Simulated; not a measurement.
# Hf2Si: from a guess to a relaxed structure, part 2 of 3

Where does this trial cell of Hf2Si go when cell and atoms are let free?

DFT PBE, scalar-relativistic, plane waves, PAW.

## (3) A loose first relaxation

File input.yaml:

```yaml
crystal:
  lattice:
    - [0.0, 3.85693324, 3.85693324]
    - [3.85693324, 0.0, 3.85693324]
    - [3.85693324, 3.85693324, 0.0]
  atoms:
    - { symbol: Hf, position: [0.625, 0.625, 0.625] }
    - { symbol: Hf, position: [0.625, 0.625, 0.125] }
    - { symbol: Hf, position: [0.625, 0.125, 0.625] }
    - { symbol: Hf, position: [0.125, 0.625, 0.625] }
    - { symbol: Si, position: [0.75, 0.75, 0.75] }
    - { symbol: Si, position: [0.5, 0.5, 0.5] }
basis:
  ecutwfc: 420
kpoints:
  mp_grid: { grid: [4, 4, 4] }
hamiltonian:
  xc: pbe
scf:
  occupations: { method: gaussian, width: 0.1 }
  lower_state_search: "off"
output:
  forces: true
  stress: true
  eigenvalues: true
relax:
  adjacent_minimum: "off"
  f_tol: 0.04
  max_steps: 70
  cell: { stress_tol: 0.4 }
```

Launch:

```console
dft run input.yaml --threads 1 --pin off --max-ram 2560MiB --backend cpu --events-out ev --progress --plain --runs-dir out
```

The program printed:

```text
Warning: RAYON_NUM_THREADS=1 ignored (pool sized by the plan → 1); use --threads N
Engine: dft, x86_64-unknown-linux-gnu
Pseudopotentials: kind: paw
Pseudopotential: Hf, paw, valence charge 26, recommended cutoff 420 eV (normal), Hf.paw
Pseudopotential: Si, paw, valence charge 4, recommended cutoff 420 eV (normal), Si.paw
Functional definition: PBE
  parameter kappa = 0.804
  parameter beta = 0.06672455060314922
  exchange = pbe_x(kappa = kappa, mu = beta*pi^2/3)
  correlation = pbe_c(beta = beta)
Crystal: 6 atoms, lattice volume = 114.751 Å³
Basis set: ecut = 420 eV, 2229 PW (Γ), exchange–correlation on 80×80×80 points (8 copies of the dense FFT grid, shifted against one another)
Bands: 68, of which v1, the nominal top of the filled ones, is band 56 counted from 1 (55 counted from 0)
Symmetry: 48 space group operations
Space group: Fd-3m (ITA 227), of the structure as read, at distance tolerance 4.9e-5 Å
k-points: 8 of 64
Non-local potential: Hf, projectors of the file, l = 0: 3, l = 1: 2, l = 2: 2, l = 3: 3
Non-local potential: Si, projectors of the file, l = 0: 2, l = 1: 2, l = 2: 2
PAW form: soft (Blöchl's): semilocal exchange-correlation on the pseudo side does not see the compensation charge
PAW one-centre angular grid: Hf, 590 points (default); XC on 64 Gauss nodes
PAW one-centre angular grid: Si, 110 points (default); XC on 64 Gauss nodes
Initial density: superposition of atomic densities (neutral atoms: chi_scale 0, normalization atom), corrected by the library's trained network
Initial wavefunctions: pseudopotential atomic-orbital guess
Functional: x = pbe(κ = 0.804, μ = 0.2195149727645171), c = pbe(β = 0.06672455060314922)
SCF iter   1: F=—  HF=-64074.597192 eV  |F-HF|=—  |Δ(HF+E_count)|=         —  Δρ=2.98e-2  dr2=7.40e-1  ethr=1.77e-3  ⟨swp⟩=6.8  Hψ=2578  notcnv=0  defer=4
preconditioner: auto → LDOS  [insulator: Δε(μ)=0.152 eV  Ē_g=17.521 eV  σ=0.100 eV  W_gap=0.50  n_scr=50 (ndim 8)  ℏωp=35.4 eV  f_vac=0.174  D(μ)=7.41/eV (n_scr^D=64)  ε∞_Penn≈5.1  β→1.0]
SCF iter   2: F=—  HF=-64074.658036 eV  |F-HF|=—  |Δ(HF+E_count)|=   6.08e-2  Δρ=1.45e-2  dr2=1.32e-1  ethr=6.61e-4  ⟨swp⟩=2.9  Hψ=1166  notcnv=0  defer=35
SCF iter   3: F=—  HF=-64074.603734 eV  |F-HF|=—  |Δ(HF+E_count)|=   5.43e-2  Δρ=7.37e-3  dr2=5.75e-2  ethr=1.18e-4  ⟨swp⟩=3.0  Hψ=1191  notcnv=0  defer=35
SCF iter   4: F=—  HF=-64074.552488 eV  |F-HF|=—  |Δ(HF+E_count)|=   5.12e-2  Δρ=3.55e-3  dr2=1.34e-2  ethr=5.13e-5  ⟨swp⟩=2.0  Hψ=907  notcnv=0  defer=35
SCF iter   5: F=—  HF=-64074.542701 eV  |F-HF|=—  |Δ(HF+E_count)|=   9.79e-3  Δρ=8.62e-4  dr2=8.08e-4  ethr=1.20e-5  ⟨swp⟩=2.0  Hψ=956  notcnv=0  defer=35
SCF iter   6: F=—  HF=-64074.541959 eV  |F-HF|=—  |Δ(HF+E_count)|=   7.41e-4  Δρ=1.58e-4  dr2=2.36e-5  ethr=7.22e-7  ⟨swp⟩=2.2  Hψ=977  notcnv=0  defer=35
SCF iter   7: F=—  HF=-64074.541995 eV  |F-HF|=—  |Δ(HF+E_count)|=   3.62e-5  Δρ=2.34e-5  dr2=3.89e-7  ethr=2.11e-8  ⟨swp⟩=2.8  Hψ=1029  notcnv=0  defer=35
SCF iter   8: F=-64074.541995 eV  HF=-64074.541995 eV  |F-HF|=6.11e-9  |Δ(HF+E_count)|=   6.34e-8  Δρ=4.69e-6  dr2=1.55e-8  ethr=8.93e-11  ⟨swp⟩=12.6  Hψ=3031  notcnv=0
SCF 1 converged in 8 iterations: F = -64074.541995 eV  dr2 = 1.55e-8
relax step   1: F+E_penalty+E_count = -64074.54199532 eV  Δ(F+E_penalty+E_count) = +0.000e0 eV  max|allowed force component| = 1.727e-16 eV/Å  Δτ_max = 0.0000 Å  P = +211.214 GPa  Ω = 114.751 Å³  (8 SCF iters, dr2 threshold 1.00e-7 eV, accepted)
Crystal: 6 atoms, lattice volume = 132.365 Å³
Basis set: ecut = 420 eV, 2637 PW (Γ), exchange–correlation on 80×80×80 points (8 copies of the dense FFT grid, shifted against one another)
Initial density: handed on by an earlier stage of this run
Initial wavefunctions: those handed on with the density
iter 1 solved again at ethr=2.31e-3 eV; its pass at ethr=3.10e-3 eV (dr2=2.58e0 eV) is discarded
SCF iter   1: F=—  HF=-64094.458485 eV  |F-HF|=—  |Δ(HF+E_count)|=         —  Δρ=2.75e-2  dr2=2.58e0  ethr=2.31e-3  ⟨swp⟩=1.2  Hψ=2826  notcnv=0
preconditioner: auto → LDOS  [metal: Δε(μ)=0.035 eV  Ē_g=16.555 eV  σ=0.100 eV  W_gap=0.20  n_scr=50 (ndim 8)  ℏωp=32.9 eV  f_vac=0.264  D(μ)=7.29/eV (n_scr^D=64)  β→1.0]
SCF iter   2: F=—  HF=-64093.736112 eV  |F-HF|=—  |Δ(HF+E_count)|=   7.22e-1  Δρ=1.33e-2  dr2=1.30e-1  ethr=2.31e-3  ⟨swp⟩=3.1  Hψ=807  notcnv=0
SCF iter   3: F=—  HF=-64093.756431 eV  |F-HF|=—  |Δ(HF+E_count)|=   2.03e-2  Δρ=5.19e-3  dr2=3.89e-2  ethr=1.16e-4  ⟨swp⟩=2.0  Hψ=1133  notcnv=0  defer=43
SCF iter   4: F=—  HF=-64093.749108 eV  |F-HF|=—  |Δ(HF+E_count)|=   7.32e-3  Δρ=2.60e-3  dr2=6.66e-3  ethr=3.47e-5  ⟨swp⟩=2.0  Hψ=974  notcnv=0  defer=43
SCF iter   5: F=—  HF=-64093.739693 eV  |F-HF|=—  |Δ(HF+E_count)|=   9.42e-3  Δρ=5.99e-4  dr2=3.23e-4  ethr=5.95e-6  ⟨swp⟩=2.0  Hψ=947  notcnv=0  defer=43
SCF iter   6: F=—  HF=-64093.739847 eV  |F-HF|=—  |Δ(HF+E_count)|=   1.54e-4  Δρ=1.24e-4  dr2=1.06e-5  ethr=2.88e-7  ⟨swp⟩=2.0  Hψ=923  notcnv=0  defer=43
SCF iter   7: F=-64093.739856 eV  HF=-64093.739857 eV  |F-HF|=2.08e-7  |Δ(HF+E_count)|=   9.87e-6  Δρ=2.34e-5  dr2=3.76e-7  ethr=5.36e-10  ⟨swp⟩=9.5  Hψ=3346  notcnv=0
SCF 2 converged in 7 iterations: F = -64093.739856 eV  dr2 = 3.76e-7
relax step   2: F+E_penalty+E_count = -64093.73985639 eV  Δ(F+E_penalty+E_count) = -1.920e1 eV  max|allowed force component| = 2.652e-16 eV/Å  Δτ_max = 0.0000 Å  P = +143.706 GPa  Ω = 132.365 Å³  energy of the carried Pulay correction = -2.174e-2 eV  (7 SCF iters, dr2 threshold 6.00e-7 eV, accepted)
Crystal: 6 atoms, lattice volume = 151.695 Å³
Basis set: ecut = 420 eV, 2975 PW (Γ), exchange–correlation on 80×80×80 points (8 copies of the dense FFT grid, shifted against one another)
iter 1 solved again at ethr=1.90e-3 eV; its pass at ethr=3.10e-3 eV (dr2=2.13e0 eV) is discarded
SCF iter   1: F=—  HF=-64108.732950 eV  |F-HF|=—  |Δ(HF+E_count)|=         —  Δρ=2.32e-2  dr2=2.13e0  ethr=1.90e-3  ⟨swp⟩=1.0  Hψ=2770  notcnv=0
preconditioner: auto → LDOS  [metal: Δε(μ)=0.009 eV  Ē_g=16.239 eV  σ=0.100 eV  W_gap=0.05  n_scr=58 (ndim 8)  ℏωp=30.7 eV  f_vac=0.293  D(μ)=10.26/eV (n_scr^D=112)  β→1.0]
SCF iter   2: F=—  HF=-64108.144292 eV  |F-HF|=—  |Δ(HF+E_count)|=   5.89e-1  Δρ=1.21e-2  dr2=3.12e-1  ethr=1.90e-3  ⟨swp⟩=2.9  Hψ=741  notcnv=0
SCF iter   3: F=—  HF=-64108.122061 eV  |F-HF|=—  |Δ(HF+E_count)|=   2.22e-2  Δρ=4.80e-3  dr2=4.45e-2  ethr=2.78e-4  ⟨swp⟩=2.1  Hψ=1101  notcnv=0  defer=37
SCF iter   4: F=—  HF=-64108.123493 eV  |F-HF|=—  |Δ(HF+E_count)|=   1.43e-3  Δρ=2.86e-3  dr2=1.19e-2  ethr=3.98e-5  ⟨swp⟩=2.0  Hψ=935  notcnv=0  defer=37
SCF iter   5: F=—  HF=-64108.114175 eV  |F-HF|=—  |Δ(HF+E_count)|=   9.32e-3  Δρ=1.09e-3  dr2=1.00e-3  ethr=1.06e-5  ⟨swp⟩=2.0  Hψ=955  notcnv=0  defer=37
SCF iter   6: F=—  HF=-64108.114159 eV  |F-HF|=—  |Δ(HF+E_count)|=   1.62e-5  Δρ=3.67e-4  dr2=2.36e-4  ethr=8.97e-7  ⟨swp⟩=2.0  Hψ=829  notcnv=0  defer=37
SCF iter   7: F=—  HF=-64108.114123 eV  |F-HF|=—  |Δ(HF+E_count)|=   3.59e-5  Δρ=1.05e-4  dr2=3.05e-5  ethr=2.11e-7  ⟨swp⟩=2.0  Hψ=937  notcnv=0  defer=37
SCF iter   8: F=—  HF=-64108.114120 eV  |F-HF|=—  |Δ(HF+E_count)|=   3.62e-6  Δρ=2.30e-5  dr2=1.10e-6  ethr=2.72e-8  ⟨swp⟩=2.1  Hψ=633  notcnv=0  defer=37
SCF iter   9: F=-64108.114121 eV  HF=-64108.114121 eV  |F-HF|=2.90e-8  |Δ(HF+E_count)|=   1.10e-6  Δρ=7.94e-6  dr2=1.19e-7  ethr=5.36e-10  ⟨swp⟩=11.1  Hψ=2557  notcnv=0
SCF 3 converged in 9 iterations: F = -64108.114121 eV  dr2 = 1.19e-7
relax step   3: F+E_penalty+E_count = -64108.11412076 eV  Δ(F+E_penalty+E_count) = -1.437e1 eV  max|allowed force component| = 3.793e-16 eV/Å  Δτ_max = 0.0000 Å  P = +98.483 GPa  Ω = 151.695 Å³  energy of the carried Pulay correction = -4.232e-2 eV  (9 SCF iters, dr2 threshold 6.00e-7 eV, accepted)
[... from here on, the SCF cycles and remarks between the steps are left out ...]
relax step   4: F+E_penalty+E_count = -64119.06229624 eV  Δ(F+E_penalty+E_count) = -1.095e1 eV  max|allowed force component| = 3.701e-16 eV/Å  Δτ_max = 0.0000 Å  P = +65.704 GPa  Ω = 173.386 Å³  energy of the carried Pulay correction = -6.219e-2 eV  (8 SCF iters, dr2 threshold 6.00e-7 eV, accepted)
relax step   5: F+E_penalty+E_count = -64126.65361269 eV  Δ(F+E_penalty+E_count) = -7.591e0 eV  max|allowed force component| = 1.449e-16 eV/Å  Δτ_max = 0.0000 Å  P = +41.410 GPa  Ω = 196.437 Å³  energy of the carried Pulay correction = -8.037e-2 eV  (8 SCF iters, dr2 threshold 6.00e-7 eV, accepted)
relax step   6: F+E_penalty+E_count = -64131.53555415 eV  Δ(F+E_penalty+E_count) = -4.882e0 eV  max|allowed force component| = 1.149e-16 eV/Å  Δτ_max = 0.0000 Å  P = +20.493 GPa  Ω = 222.112 Å³  energy of the carried Pulay correction = -9.783e-2 eV  (9 SCF iters, dr2 threshold 6.00e-7 eV, accepted)
relax step   7: F+E_penalty+E_count = -64133.42330681 eV  Δ(F+E_penalty+E_count) = -1.888e0 eV  max|allowed force component| = 5.166e-17 eV/Å  Δτ_max = 0.0000 Å  P = +2.666 GPa  Ω = 249.210 Å³  energy of the carried Pulay correction = -1.137e-1 eV  (8 SCF iters, dr2 threshold 6.00e-7 eV, accepted)
relax step   8: F+E_penalty+E_count = -64133.45876519 eV  Δ(F+E_penalty+E_count) = -3.546e-2 eV  max|allowed force component| = 4.279e-17 eV/Å  Δτ_max = 0.0000 Å  P = -0.023 GPa  Ω = 253.839 Å³  energy of the carried Pulay correction = -1.162e-1 eV  (6 SCF iters, dr2 threshold 6.00e-7 eV, accepted)
relax step   9: F+E_penalty+E_count = -64137.86644995 eV  Δ(F+E_penalty+E_count) = -4.408e0 eV  max|allowed force component| = 4.896e-17 eV/Å  Δτ_max = 0.0000 Å  P = +17.460 GPa  Ω = 253.839 Å³  stress off target by 1.75e1 GPa  SCF on the basis re-selected at this cell (its energy is not comparable with the rows above)  (9 SCF iters)
relax step  10: F+E_penalty+E_count = -64140.35778838 eV  Δ(F+E_penalty+E_count) = -2.491e0 eV  max|allowed force component| = 2.621e-17 eV/Å  Δτ_max = 0.0000 Å  P = +10.133 GPa  Ω = 283.410 Å³  energy of the carried Pulay correction = -5.864e-3 eV  (9 SCF iters, dr2 threshold 6.00e-7 eV, accepted)
relax step  11: F+E_penalty+E_count = -64141.81635307 eV  Δ(F+E_penalty+E_count) = -1.459e0 eV  max|allowed force component| = 1.262e-17 eV/Å  Δτ_max = 0.0000 Å  P = +5.027 GPa  Ω = 315.193 Å³  energy of the carried Pulay correction = -1.489e-2 eV  (9 SCF iters, dr2 threshold 6.00e-7 eV, accepted)
relax step  12: F+E_penalty+E_count = -64142.46960862 eV  Δ(F+E_penalty+E_count) = -6.533e-1 eV  max|allowed force component| = 2.963e-18 eV/Å  Δτ_max = 0.0000 Å  P = +1.433 GPa  Ω = 349.267 Å³  energy of the carried Pulay correction = -2.318e-2 eV  (9 SCF iters, dr2 threshold 6.00e-7 eV, accepted)
relax step  13: F+E_penalty+E_count = -64142.53432624 eV  Δ(F+E_penalty+E_count) = -6.472e-2 eV  max|allowed force component| = 1.313e-18 eV/Å  Δτ_max = 0.0000 Å  P = -0.439 GPa  Ω = 373.355 Å³  energy of the carried Pulay correction = -2.827e-2 eV  (7 SCF iters, dr2 threshold 6.00e-7 eV, accepted)
relax step  14: F+E_penalty+E_count = -64142.54395623 eV  Δ(F+E_penalty+E_count) = -9.630e-3 eV  max|allowed force component| = 8.192e-19 eV/Å  Δτ_max = 0.0000 Å  P = -0.012 GPa  Ω = 367.412 Å³  energy of the carried Pulay correction = -2.706e-2 eV  (6 SCF iters, dr2 threshold 4.82e-7 eV, accepted)
Basis set: ecut = 420 eV, 7239 PW (Γ), exchange–correlation on 108×108×108 points (8 copies of the dense FFT grid, shifted against one another)
iter 1 solved again at ethr=2.75e-7 eV; its pass at ethr=3.10e-3 eV (dr2=3.08e-4 eV) is discarded
SCF iter   1: F=—  HF=-64142.629874 eV  |F-HF|=—  |Δ(HF+E_count)|=         —  Δρ=4.80e-4  dr2=1.88e-4  ethr=2.75e-7  ⟨swp⟩=3.9  Hψ=3488  notcnv=0
preconditioner: auto → LDOS  [metal: Δε(μ)=0.045 eV  Ē_g=10.967 eV  σ=0.100 eV  W_gap=0.25  n_scr=64 (ndim 8)  ℏωp=17.3 eV  f_vac=0.419  D(μ)=22.23/eV (n_scr^D=228)  β→1.0]
SCF iter   2: F=—  HF=-64142.637385 eV  |F-HF|=—  |Δ(HF+E_count)|=   7.51e-3  Δρ=1.42e-3  dr2=6.13e-3  ethr=1.68e-7  ⟨swp⟩=6.0  Hψ=2122  notcnv=0
SCF iter   3: F=—  HF=-64142.625639 eV  |F-HF|=—  |Δ(HF+E_count)|=   1.17e-2  Δρ=3.26e-4  dr2=3.82e-4  ethr=1.68e-7  ⟨swp⟩=3.0  Hψ=1471  notcnv=0
SCF iter   4: F=—  HF=-64142.625221 eV  |F-HF|=—  |Δ(HF+E_count)|=   4.18e-4  Δρ=6.52e-5  dr2=2.32e-5  ethr=1.68e-7  ⟨swp⟩=2.0  Hψ=1010  notcnv=0
SCF iter   5: F=—  HF=-64142.625212 eV  |F-HF|=—  |Δ(HF+E_count)|=   8.72e-6  Δρ=2.76e-5  dr2=4.81e-6  ethr=2.07e-8  ⟨swp⟩=2.0  Hψ=646  notcnv=0
SCF iter   6: F=—  HF=-64142.625139 eV  |F-HF|=—  |Δ(HF+E_count)|=   7.30e-5  Δρ=3.74e-6  dr2=6.93e-8  ethr=4.30e-9  ⟨swp⟩=2.0  Hψ=901  notcnv=0
SCF iter   7: F=—  HF=-64142.625139 eV  |F-HF|=—  |Δ(HF+E_count)|=   7.96e-8  Δρ=7.97e-7  dr2=5.65e-9  ethr=6.19e-11  ⟨swp⟩=2.1  Hψ=951  notcnv=0
SCF iter   8: F=-64142.625139 eV  HF=-64142.625139 eV  |F-HF|=3.13e-10  |Δ(HF+E_count)|=   8.61e-9  Δρ=2.45e-7  dr2=8.42e-10  ethr=3.43e-12  ⟨swp⟩=5.1  Hψ=1710  notcnv=0
SCF 15 converged in 8 iterations: F = -64142.625139 eV  dr2 = 8.42e-10
relax step  15: F+E_penalty+E_count = -64142.62513926 eV  Δ(F+E_penalty+E_count) = -8.118e-2 eV  max|allowed force component| = 1.108e-18 eV/Å  Δτ_max = 0.0000 Å  P = +0.385 GPa  Ω = 367.412 Å³  stress off target by 3.85e-1 GPa  SCF on the basis re-selected at this cell (its energy is not comparable with the rows above)  (8 SCF iters)
basis re-selected at this cell: Δ(F+E_penalty+E_count) = -8.118e-2 eV, ΔP = +0.397 GPa vs the last step (what re-selecting the basis moved, of the pressure what is left beyond the Pulay correction that the steps carried, after the strain that the cell walked since its last selection, with what the two solves' SCF thresholds leave and, on support functions, any second-order correction that the steps lacked; it is no measure of the basis error at this ecutwfc). The dense FFT grid was sized anew with the basis: this SCF ran on 54×54×54 points, the steps before it on 48×48×48, so part of this shift can come from that change (see relax.cell in the input reference). This SCF's stress stands 3.85e-1 GPa from its target on what of the cell is left free (relax.cell.stress_tol is 4.00e-1 GPa) and its largest allowed force component is 1.11e-18 eV/Å (relax.f_tol is 4.00e-2 eV/Å): within both
SCF converged after 8 iterations
Free energy (F): -64142.625139 eV
Harris-Foulkes:  -64142.625139 eV  (|F-HF|=3.13e-10)
Internal energy: -64142.513786 eV  (E = F + TS)
E sigma→0 (E₀):  -64142.569463 eV
Entropy (-TS):   -0.111353 eV (-18.559 meV/atom)
Fermi energy:    3.333014 eV
--- Per-component energies (eV) ---
  E_band       = -1704.495107
  E_kinetic    = 1761.243917
  E_local      = -37812.589373  (includes V_loc(G=0)·N_el)
  E_nonlocal   = -4923.849015
  E_hartree    = 17357.274115
  E_xc         = -1296.644018
  E_vxc        = -1138.898608  (∫ρ·V_xc dr)
  E_paw        = -28731.682065  (= ΣΔE_a)
  E_vpaw       = 5695.044694  (= ΣTr[D̂ρ^β])
  E_aug_tail   = 0.000009  (compensation charges beyond the density's cutoff)
  E_ewald      = -10496.267357
  E_smearing   = -0.111353  (= −TS)
  E_closure    = -0.000000  (closes the sum)
  Σ components = -64142.625139   (vs F -64142.625139, Δ=0.00e0)
--- Forces (eV/Å), atoms counted from 1 ---
  atom   1  Hf     0.00000000    -0.00000000    -0.00000000
  atom   2  Hf     0.00000000    -0.00000000     0.00000000
  atom   3  Hf     0.00000000    -0.00000000    -0.00000000
  atom   4  Hf     0.00000000     0.00000000    -0.00000000
  atom   5  Si     0.00000000    -0.00000000    -0.00000000
  atom   6  Si    -0.00000000     0.00000000    -0.00000000
  max |Σ_I F_I| component: 1.34e-18 eV/Å
--- Stress (GPa, compression-positive) ---
        0.385177       0.000000      -0.000000
       -0.000000       0.385177       0.000000
       -0.000000       0.000000       0.385177
  P = ⅓ Tr σ = 0.3852 GPa (3.852 kbar)
--- Band table (eV; the first three rows and the last of 8) ---
  k-point 0: bands = ["-59.9419", "-59.9407", "-59.9407", "-59.9407", "-28.7043", "-28.7043", "-28.7030", "-28.7030", "-28.7030", "-28.6877", "-28.6877", "-28.6877", "-28.3751", "-28.3073", "-28.3073", "-28.3073", "-10.0824", "-10.0813", "-10.0813", "-10.0813", "-10.0811", "-10.0811", "-10.0811", "-10.0801", "-9.9039", "-9.9039", "-9.9039", "-9.9022", "-9.9022", "-9.9001", "-9.9001", "-9.9001", "-9.8033", "-9.8033", "-9.8033", "-9.8018", "-9.8018", "-9.7936", "-9.7936", "-9.7936", "-9.7930", "-9.7735", "-9.7735", "-9.7735", "-5.3735", "-3.1204", "-0.3998", "-0.3998", "-0.3998", "1.7317", "2.4168", "2.4168", "2.4168", "2.8326", "2.8326", "3.2516", "3.2516", "3.2516", "3.6818", "3.6818", "3.6818", "4.7649", "4.7649", "4.7649", "4.7903", "4.7903", "5.1273", "5.1273"]
  k-point 1: bands = ["-59.9418", "-59.9408", "-59.9407", "-59.9407", "-28.7039", "-28.7039", "-28.7028", "-28.7012", "-28.7012", "-28.6898", "-28.6898", "-28.6877", "-28.3681", "-28.3146", "-28.3074", "-28.3074", "-10.0823", "-10.0814", "-10.0813", "-10.0813", "-10.0811", "-10.0811", "-10.0810", "-10.0802", "-9.9039", "-9.9035", "-9.9035", "-9.9021", "-9.9021", "-9.9005", "-9.9005", "-9.9001", "-9.8032", "-9.8027", "-9.8027", "-9.8012", "-9.8012", "-9.7949", "-9.7949", "-9.7936", "-9.7912", "-9.7759", "-9.7735", "-9.7735", "-5.2118", "-3.5088", "-0.3248", "-0.3248", "0.0531", "1.6555", "2.0574", "2.0574", "2.1180", "3.0122", "3.0122", "3.2278", "3.3794", "3.3794", "3.6991", "3.6993", "3.6993", "4.4040", "4.4040", "4.7537", "4.7755", "4.7755", "4.9035", "4.9035"]
  k-point 2: bands = ["-59.9416", "-59.9410", "-59.9407", "-59.9407", "-28.7038", "-28.7038", "-28.7026", "-28.6974", "-28.6974", "-28.6936", "-28.6936", "-28.6877", "-28.3582", "-28.3248", "-28.3075", "-28.3075", "-10.0821", "-10.0816", "-10.0813", "-10.0813", "-10.0811", "-10.0811", "-10.0808", "-10.0803", "-9.9039", "-9.9030", "-9.9030", "-9.9020", "-9.9020", "-9.9011", "-9.9011", "-9.9001", "-9.8032", "-9.8024", "-9.8024", "-9.7993", "-9.7993", "-9.7970", "-9.7970", "-9.7936", "-9.7885", "-9.7792", "-9.7736", "-9.7736", "-4.9733", "-3.9302", "-0.2392", "-0.2392", "0.8707", "0.9321", "1.7904", "1.7904", "2.2480", "3.0277", "3.1439", "3.1439", "3.5124", "3.5124", "3.6536", "3.8513", "3.8513", "3.8570", "3.8570", "4.7426", "4.7665", "4.7665", "4.9530", "4.9530"]
  k-point 7: bands = ["-59.9413", "-59.9413", "-59.9407", "-59.9407", "-28.7032", "-28.7032", "-28.6996", "-28.6996", "-28.6954", "-28.6954", "-28.6917", "-28.6917", "-28.3415", "-28.3415", "-28.3077", "-28.3077", "-10.0819", "-10.0819", "-10.0813", "-10.0813", "-10.0811", "-10.0811", "-10.0806", "-10.0806", "-9.9033", "-9.9033", "-9.9024", "-9.9024", "-9.9017", "-9.9017", "-9.9007", "-9.9007", "-9.8026", "-9.8026", "-9.8004", "-9.8004", "-9.7983", "-9.7983", "-9.7959", "-9.7959", "-9.7839", "-9.7839", "-9.7738", "-9.7738", "-4.5064", "-4.5064", "-0.0769", "-0.0769", "1.0266", "1.0266", "1.3630", "1.3630", "2.7441", "2.7441", "3.3182", "3.3182", "3.4348", "3.4348", "3.5404", "3.5404", "4.1252", "4.1252", "4.2548", "4.2548", "4.3304", "4.3304", "4.7397", "4.7397"]
--- Relaxed structure (13 steps of the walk, 13 accepted, 2 SCFs on fresh bases) ---
  F+E_penalty+E_count = -64142.62513926 eV   max|allowed force component| = 1.108e-18 eV/Å   (the final SCF, on the basis selected at the relaxed cell)
  cell:  # Å, volume = 367.4125 Å³
    - [8.439375318720695e-35, 5.684705426222457, 5.684705426222456]
    - [5.684705426222456, -2.855002296074184e-33, 5.684705426222456]
    - [5.684705426222456, 5.684705426222457, 9.235361809623245e-35]
  atoms:
    - { symbol: Hf, position: [0.625, 0.625, 0.625] }
    - { symbol: Hf, position: [0.625, 0.625, 0.125] }
    - { symbol: Hf, position: [0.625, 0.125, 0.625] }
    - { symbol: Hf, position: [0.12499999999999994, 0.625, 0.625] }
    - { symbol: Si, position: [0.7499999999999999, 0.7500000000000001, 0.75] }
    - { symbol: Si, position: [0.5, 0.5, 0.5] }
```

Wall time 39 s (1 thread of AMD EPYC 9R45 (Zen 5), shared host); peak memory 0.7 GiB.

Relaxation path:

```csv
step,energy from step 1 (eV/cell),largest force component (eV/Å),pressure (GPa),volume (Å³)
1,0.0000,0.0000,211.21,114.75
2,-19.1979,0.0000,143.71,132.36
3,-33.5721,0.0000,98.48,151.69
4,-44.5203,0.0000,65.70,173.39
5,-52.1116,0.0000,41.41,196.44
6,-56.9936,0.0000,20.49,222.11
7,-58.8813,0.0000,2.67,249.21
8,-58.9168,0.0000,-0.02,253.84
9,-63.3245,0.0000,17.46,253.84
10,-65.8158,0.0000,10.13,283.41
11,-67.2744,0.0000,5.03,315.19
12,-67.9276,0.0000,1.43,349.27
13,-67.9923,0.0000,-0.44,373.35
14,-68.0020,0.0000,-0.01,367.41
15,-68.0831,0.0000,0.39,367.41
```

Step 1 is the start. Steps 9, 15 each repeat the geometry before them on a plane-wave basis chosen anew, so the energy can jump there without any move.

Lengths and angles in the start's conventional setting:

|  | before | after | change |
| --- | --- | --- | --- |
| a (Å) | 7.714 | 11.369 | +47.4 % |
| b (Å) | 7.714 | 11.369 | +47.4 % |
| c (Å) | 7.714 | 11.369 | +47.4 % |
| volume (Å³/atom) | 19.13 | 61.24 | +220.2 % |
| shortest distance (Å) | 1.670 | 2.462 | +47.4 % |
| space group (0.01 Å) | Fd-3m | Fd-3m | same |

The run keeps the 48 symmetry operations of the start, so it could not have lowered the symmetry.

[end of part 2 of 3]
